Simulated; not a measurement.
# Sn: the cost of one run

Computed with an electronic-structure code (DFT PBE, scalar-relativistic, plane waves, PAW, unless a step's input says otherwise).

## (1) The system as given

The structure is trigonal, space group R-3m (No. 166). The conventional cell has a = 3.936 Å, b = 3.936 Å, c = 7.625 Å, α = 90.00°, β = 90.00°, γ = 120.00°. Sn (site symmetry -3m) has 6 Sn at 3.41 Å as nearest neighbours.

Coordinates:

```cif
data_structure
_symmetry_space_group_name_H-M 'P 1'
_symmetry_Int_Tables_number 1
_cell_length_a 3.4095
_cell_length_b 3.4095
_cell_length_c 3.4095
_cell_angle_alpha 70.517
_cell_angle_beta 70.517
_cell_angle_gamma 70.517
_cell_volume 34.11
loop_
_atom_site_label
_atom_site_type_symbol
_atom_site_fract_x
_atom_site_fract_y
_atom_site_fract_z
_atom_site_occupancy
Sn1 Sn 0.00000 0.00000 0.00000 1
```

This is candidate A: alpha-mercury type (R-3m, No. 166).

(A quick probe on a coarse mesh, which set the mesh and smearing, is not shown.)

## (3) Coarse relaxation (candidate A)

Contents of input.yaml:

```yaml
crystal:
  lattice:
    - [1.9681961027, 1.1363385497, 2.5415889804]
    - [-1.9681961027, 1.1363385497, 2.5415889804]
    - [0.0, -2.2726770993, 2.5415889804]
  atoms:
    - { symbol: Sn, position: [0.0, 0.0, 0.0] }
basis:
  ecutwfc: 420
kpoints:
  mp_grid: { grid: [6, 6, 6] }
hamiltonian:
  xc: pbe
scf:
  occupations: { method: gaussian, width: 0.1 }
  lower_state_search: "off"
output:
  forces: true
  stress: true
  eigenvalues: true
relax:
  adjacent_minimum: "off"
  f_tol: 0.04
  max_steps: 70
  cell: { stress_tol: 0.4 }
```

Q: Estimate wall time and peak memory on 1 thread of an Arm CPU, shared host.

About 4.5 s, with a peak of 0.28 GiB.
